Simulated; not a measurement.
# Ca8N4F3: the cost of one run

Program: an electronic-structure code. Level of theory: DFT PBE, scalar-relativistic, plane waves, PAW. These are calculated values, not measurements.

2 further runs of the same task are left out: 2 set aside as unsound or not needed.

### 1 The starting structure

Symmetry: C222, No. 21, orthorhombic system. The conventional cell has a = 6.942 Å, b = 10.451 Å, c = 6.942 Å, α = 90.00°, β = 90.00°, γ = 90.00°. Around Ca (site symmetry 1) lie 3 N at 2.37 to 2.47 Å and 1 F at 2.47 Å. Ca (site symmetry 2) has 3 N at 2.37 to 2.47 Å and 2 F at 2.47 Å as nearest neighbours. Around N (site symmetry 2) lie 6 Ca at 2.37 to 2.47 Å. Around N (site symmetry 222) lie 6 Ca at 2.37 to 2.47 Å. Around F (site symmetry 222) lie 4 Ca at 2.47 Å. F (site symmetry 2) is surrounded by 4 Ca at 2.47 Å.

Coordinates:

```cif
data_structure
_symmetry_space_group_name_H-M 'P 1'
_symmetry_Int_Tables_number 1
_cell_length_a 6.2733
_cell_length_b 6.2733
_cell_length_c 6.9424
_cell_angle_alpha 90.000
_cell_angle_beta 90.000
_cell_angle_gamma 112.809
_cell_volume 251.85
loop_
_atom_site_label
_atom_site_type_symbol
_atom_site_fract_x
_atom_site_fract_y
_atom_site_fract_z
_atom_site_occupancy
Ca1 Ca 0.77309 0.22691 0.50000 1
Ca2 Ca 0.27309 0.72691 0.00000 1
Ca3 Ca 0.27309 0.22691 0.75000 1
Ca4 Ca 0.77309 0.72691 0.25000 1
Ca5 Ca 0.22691 0.77309 0.50000 1
Ca6 Ca 0.72691 0.27309 0.00000 1
Ca7 Ca 0.72691 0.77309 0.75000 1
Ca8 Ca 0.22691 0.27309 0.25000 1
N1 N 0.00000 0.00000 0.50000 1
N2 N 0.50000 0.50000 0.00000 1
N3 N 0.50000 0.00000 0.75000 1
N4 N 0.00000 0.50000 0.25000 1
F1 F 0.00000 0.50000 0.75000 1
F2 F 0.50000 0.50000 0.50000 1
F3 F 0.00000 0.00000 0.00000 1
```

It goes back to an entry of the Materials Project, which need not be the stable form.

It is built from the cell relaxed beforehand with the same method (15.74 Å³/atom).

### 2 Setting up the jump

The supercell lacks one F atom, at fractional position (0.500, 0.000, 0.250), and holds 15 atoms. Atom 14 (F), 3.58 Å away, is to jump into the empty site. The cell is fixed.

### 3 Relaxing around the vacancy

input.yaml reads:

```yaml
crystal:
  lattice:
    - [-2.4544966533, -2.4544966533, 5.2254325622]
    - [-2.4544966533, -2.4544966533, -5.2254325622]
    - [4.9089933066, -4.9089933066, 0.0]
  atoms:
    - { symbol: Ca, position: [0.7730945863, 0.2269054137, 0.5] }
    - { symbol: Ca, position: [0.2730945863, 0.7269054137, 0.0] }
    - { symbol: Ca, position: [0.2730945863, 0.2269054137, 0.75] }
    - { symbol: Ca, position: [0.7730945863, 0.7269054137, 0.25] }
    - { symbol: Ca, position: [0.2269054137, 0.7730945863, 0.5] }
    - { symbol: Ca, position: [0.7269054137, 0.2730945863, 0.0] }
    - { symbol: Ca, position: [0.7269054137, 0.7730945863, 0.75] }
    - { symbol: Ca, position: [0.2269054137, 0.2730945863, 0.25] }
    - { symbol: "N", position: [0.0, 0.0, 0.5] }
    - { symbol: "N", position: [0.5, 0.5, 0.0] }
    - { symbol: "N", position: [0.5, 0.0, 0.75] }
    - { symbol: "N", position: [0.0, 0.5, 0.25] }
    - { symbol: F, position: [0.0, 0.5, 0.75] }
    - { symbol: F, position: [0.5, 0.5, 0.5] }
    - { symbol: F, position: [0.0, 0.0, 0.0] }
basis:
  ecutwfc: 420
kpoints:
  mp_grid: { grid: [4, 4, 4] }
hamiltonian:
  xc: pbe
scf:
  occupations: { method: gaussian, width: 0.05 }
output:
  forces: true
  stress: true
  eigenvalues: true
  write_density: true
  write_potential: true
  elf: true
  volumetric_format: npy
relax:
  adjacent_minimum: "off"
  f_tol: 0.02
  max_steps: 50
```

Run with:

```bash
$ dft run input.yaml --threads 4 --pin off --max-ram 9216MiB --backend cpu --events-out ev --progress --plain --runs-dir out
```

**Question.** How long does this run take on 4 threads of Arm Neoverse V2, shared host, and how much memory does it need?

About 47 s, with a peak of 0.87 GiB.
